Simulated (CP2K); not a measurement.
# CH4FGeN (SMILES [H]/N=[C](/F)[GeH3]) at PBE/DZVP-MOLOPT-SR-GTH (core potential)

Aim: the vertical singlet–triplet gap of CH4FGeN at PBE/DZVP-MOLOPT-SR-GTH (core potential), from 2 runs. 

The calculation is run with CP2K 2026.2.

1 further run of the same task is left out (set aside as unsound or not needed).

## 1. The molecule

CH4FGeN: 8 atoms, total charge 0, spin state singlet. SMILES: `[H]/N=[C](/F)[GeH3]`. The shape is that of a PBE0-D4/def2-TZVP optimisation.

Bond lengths: N1–C2 1.246 Å, C2–F3 1.346 Å, C2–Ge4 1.978 Å, N1–H5 1.016 Å, Ge4–H6 1.532 Å, Ge4–H7 1.534 Å, Ge4–H8 1.532 Å. Angles: N1–C2–F3 117.4°, N1–C2–Ge4 131.1°, F3–C2–Ge4 111.5°, C2–N1–H5 111.2°, C2–Ge4–H6 108.9°, C2–Ge4–H7 106.6°, C2–Ge4–H8 108.9°, H6–Ge4–H7 111.0°, H6–Ge4–H8 110.4°, H7–Ge4–H8 111.0°.

## 2. A single-point energy at PBE/DZVP-MOLOPT-SR-GTH (core potential)

The input, job.inp:

```
&GLOBAL
    PROJECT job
    RUN_TYPE ENERGY
    PRINT_LEVEL MEDIUM
&END GLOBAL
&FORCE_EVAL
    METHOD QUICKSTEP
    &DFT
        BASIS_SET_FILE_NAME BASIS_MOLOPT
        POTENTIAL_FILE_NAME GTH_POTENTIALS
        CHARGE 0
        MULTIPLICITY 1
        &QS
            METHOD GPW
            EPS_DEFAULT 1.0E-10
        &END QS
        &MGRID
            CUTOFF 400
            REL_CUTOFF 50
            NGRIDS 4
        &END MGRID
        &POISSON
            PERIODIC NONE
            POISSON_SOLVER MULTIPOLE
        &END POISSON
        &SCF
            SCF_GUESS ATOMIC
            EPS_SCF 1.0E-06
            MAX_SCF 150
            ADDED_MOS 5
            &DIAGONALIZATION
                ALGORITHM STANDARD
            &END DIAGONALIZATION
            &MIXING
                METHOD BROYDEN_MIXING
                ALPHA 0.2
                NBUFFER 8
            &END MIXING
        &END SCF
        &XC
            &XC_FUNCTIONAL PBE
            &END XC_FUNCTIONAL
        &END XC
        &PRINT
            &MOMENTS
                PERIODIC F
                REFERENCE COM
                MAX_MOMENT 1
            &END MOMENTS
            &MO ON
                ENERGIES T
                OCCUPATION_NUMBERS T
                NDIGITS 6
                &EACH
                    QS_SCF 0
                &END EACH
                ADD_LAST NUMERIC
            &END MO
            &HIRSHFELD OFF
            &END HIRSHFELD
        &END PRINT
    &END DFT
    &SUBSYS
        &CELL
            ABC [angstrom] 10.7 9.5 10.3
            PERIODIC NONE
        &END CELL
        &COORD
            N      7.181050     5.208650     4.727250
            C      6.193250     5.013650     5.461350
            F      6.422550     4.859250     6.778150
            Ge     4.265250     4.882550     5.040250
            H      6.902350     5.311750     3.755850
            H      3.518950     5.993250     5.786050
            H      4.135450     5.057950     3.521850
            H      3.754450     3.506750     5.479450
        &END COORD
        &KIND N
            BASIS_SET DZVP-MOLOPT-SR-GTH-q5
            POTENTIAL GTH-PBE-q5
        &END KIND
        &KIND C
            BASIS_SET DZVP-MOLOPT-SR-GTH-q4
            POTENTIAL GTH-PBE-q4
        &END KIND
        &KIND F
            BASIS_SET DZVP-MOLOPT-SR-GTH-q7
            POTENTIAL GTH-PBE-q7
        &END KIND
        &KIND Ge
            BASIS_SET DZVP-MOLOPT-SR-GTH-q4
            POTENTIAL GTH-PBE-q4
        &END KIND
        &KIND H
            BASIS_SET DZVP-MOLOPT-SR-GTH-q1
            POTENTIAL GTH-PBE-q1
        &END KIND
    &END SUBSYS
&END FORCE_EVAL
```

Started as:

```bash
$ OMP_NUM_THREADS=1 cp2k.psmp -i job.inp -o job.out
```

What it wrote:

```text
CP2K| version string:                                       CP2K version 2026.2
[...]
 GLOBAL| Method name                                                        CP2K
[...]
 GLOBAL| Run type                                                         ENERGY
[...]
 DFT| Spin restricted Kohn-Sham (RKS) calculation                            RKS
 DFT| Multiplicity                                                             1
[...]
 DFT| Charge                                                                   0
[...]
 FUNCTIONAL| PBE:
 QS| Method:                                                                 GPW
[...]
 QS| Density cutoff [a.u.]:                                                200.0
[...]
 QS| Relative density cutoff [a.u.]:                                        25.0
[...]
                             - Atoms:                                          8
[...]
                             - Spherical basis functions:                     72
[...]
 Number of electrons:                                                         24
[...]
     1 NoMix/Diag. 0.20E+00    1.1     0.97345076       -45.5140433709 -4.55E+01
[...]
    23 Broy./Diag. 0.20E+00    1.3     0.00000060       -46.0961799349  7.15E-06
  *** SCF run converged in    23 steps ***
[...]
  Overlap energy of the core charge distribution:               0.00000297329929
  Self energy of the core charge distribution:               -116.49831952505852
  Core Hamiltonian energy:                                     33.53470374261845
  Hartree energy:                                              48.32671598255154
  Exchange-correlation energy:                                -11.45928310827948
  Total energy:                                               -46.09617993486872
[...]
                     Mulliken Population Analysis
 #  Atom  Element  Kind  Atomic population                           Net charge
       1     N        1          5.283460                             -0.283460
       2     C        2          3.899045                              0.100955
       3     F        3          7.130549                             -0.130549
       4     Ge       4          4.029217                             -0.029217
       5     H        5          0.894416                              0.105584
       6     H        5          0.919039                              0.080961
       7     H        5          0.925204                              0.074796
       8     H        5          0.919070                              0.080930
 # Total charge                             24.000000                  0.000000
[...]
  Dipole moment [Debye]
    X= -0.2654673E+01 Y= -0.5140546E-01 Z= -0.1570857E+01  Total=      3.0850487
 ENERGY| Total FORCE_EVAL ( QS ) energy [hartree]            -46.096179934868722
[...]
```

Run time: 31 s. Hardware: 1 thread of Arm Neoverse V2, shared host; peak memory 1.5 GiB.

## 3. The triplet

The input, gas.inp:

```
&GLOBAL
    PROJECT gas
    RUN_TYPE ENERGY
    PRINT_LEVEL MEDIUM
&END GLOBAL

&FORCE_EVAL
    METHOD QS
    &DFT
        BASIS_SET_FILE_NAME BASIS_MOLOPT
        POTENTIAL_FILE_NAME GTH_POTENTIALS
        MULTIPLICITY 3
        SPIN_POLARIZED T
        ! Quickstep
        &QS
            METHOD GPW
            EPS_DEFAULT 1.0E-10
        &END QS
        &MGRID
            CUTOFF 400
            REL_CUTOFF 50
            NGRIDS 4
        &END MGRID
        &POISSON
            PERIODIC NONE
            POISSON_SOLVER MULTIPOLE
        &END POISSON
        ! self-consistent field
        &SCF
            SCF_GUESS ATOMIC
            EPS_SCF 1.0E-05
            MAX_SCF 40
            &OT
                MINIMIZER DIIS
                PRECONDITIONER FULL_ALL
            &END OT
            &OUTER_SCF
                EPS_SCF 1.0E-05
                MAX_SCF 2
            &END OUTER_SCF
        &END SCF
        &XC
            &XC_FUNCTIONAL PBE
            &END XC_FUNCTIONAL
        &END XC
        ! extra output
        &PRINT
            &MOMENTS
                PERIODIC F
                REFERENCE COM
                MAX_MOMENT 1
            &END MOMENTS
            &MO_CUBES
                NLUMO 2
                NHOMO -1
                WRITE_CUBE F
            &END MO_CUBES
            &HIRSHFELD OFF
            &END HIRSHFELD
        &END PRINT
    &END DFT
    ! structure
    &SUBSYS
        ! vacuum box
        &CELL
            ABC 10.7 9.5 10.3
            PERIODIC NONE
        &END CELL
        &COORD
            N      7.181050     5.208650     4.727250
            C      6.193250     5.013650     5.461350
            F      6.422550     4.859250     6.778150
            Ge     4.265250     4.882550     5.040250
            H      6.902350     5.311750     3.755850
            H      3.518950     5.993250     5.786050
            H      4.135450     5.057950     3.521850
            H      3.754450     3.506750     5.479450
        &END COORD
        &KIND N
            BASIS_SET DZVP-MOLOPT-SR-GTH-q5
            POTENTIAL GTH-PBE-q5
        &END KIND
        &KIND C
            BASIS_SET DZVP-MOLOPT-SR-GTH-q4
            POTENTIAL GTH-PBE-q4
        &END KIND
        &KIND F
            BASIS_SET DZVP-MOLOPT-SR-GTH-q7
            POTENTIAL GTH-PBE-q7
        &END KIND
        &KIND Ge
            BASIS_SET DZVP-MOLOPT-SR-GTH-q4
            POTENTIAL GTH-PBE-q4
        &END KIND
        &KIND H
            BASIS_SET DZVP-MOLOPT-SR-GTH-q1
            POTENTIAL GTH-PBE-q1
        &END KIND
    &END SUBSYS
&END FORCE_EVAL
```

Started as:

```bash
$ OMP_NUM_THREADS=1 cp2k.psmp -i gas.inp > gas.out 2>&1
```

What it wrote, cut to the lines that bear on the results:

```text
CP2K| version string:                                       CP2K version 2026.2
[...]
 GLOBAL| Method name                                                        CP2K
[...]
 GLOBAL| Run type                                                         ENERGY
[...]
 DFT| Spin unrestricted (spin-polarized) Kohn-Sham calculation               UKS
 DFT| Multiplicity                                                             3
[...]
 DFT| Charge                                                                   0
[...]
 FUNCTIONAL| PBE:
 QS| Method:                                                                 GPW
[...]
 QS| Density cutoff [a.u.]:                                                200.0
[...]
 QS| Relative density cutoff [a.u.]:                                        25.0
[...]
                             - Atoms:                                          8
[...]
                             - Spherical basis functions:                     72
[...]
 Number of electrons:                                                         13
[...]
     1 OT DIIS     0.15E+00    1.7     0.11152726       -44.0046228634 -4.40E+01
[...]
    34 OT DIIS     0.15E+00    2.0     0.00000940       -45.9200043600 -1.85E-07
  *** SCF run converged in    34 steps ***
[...]
  Overlap energy of the core charge distribution:               0.00000297329929
  Self energy of the core charge distribution:               -116.49831952505852
  Core Hamiltonian energy:                                     33.79528209128418
  Hartree energy:                                              48.27661484353207
  Exchange-correlation energy:                                -11.49358474305602
  Total energy:                                               -45.92000435999901
[...]
                     Mulliken Population Analysis
 #  Atom  Element  Kind  Atomic population (alpha,beta) Net charge  Spin moment
       1     N        1         3.051309     2.141182    -0.192491     0.910128
       2     C        2         2.367718     1.659285    -0.027003     0.708433
       3     F        3         3.615110     3.541172    -0.156282     0.073938
       4     Ge       4         2.078438     1.881387     0.040175     0.197051
[...]
  Dipole moment [Debye]
    X= -0.1987354E+01 Y=  0.5238788E-01 Z= -0.1844985E+01  Total=      2.7122484
[...]
 HOMO - LUMO gap [eV] :    0.883963
 ENERGY| Total FORCE_EVAL ( QS ) energy [hartree]            -45.920004359999012
[...]
```

It took 68 s on 1 thread of Arm Neoverse V2, shared host; peak memory 1.1 GiB.

## 4. Outcome

Level: PBE/DZVP-MOLOPT-SR-GTH (core potential).

| quantity | value |
| --- | --- |
| singlet: total energy | -46.09618 Eh |
| singlet: dipole moment | 3.09 D |
| singlet: HOMO energy | -6.57 eV |
| singlet: LUMO energy | -1.35 eV |
| singlet: HOMO–LUMO gap | 5.22 eV |
| triplet: total energy | -45.92000 Eh |
| triplet: dipole moment | 2.71 D |
| triplet: HOMO energy (highest over α and β) | -1.72 eV |
| triplet: ⟨S²⟩ | 2.006 |
| vertical energy of the triplet above the singlet | 4.794 eV |

**Reading.** At this shape the triplet lies 4.79 eV (463 kJ/mol) above the singlet.
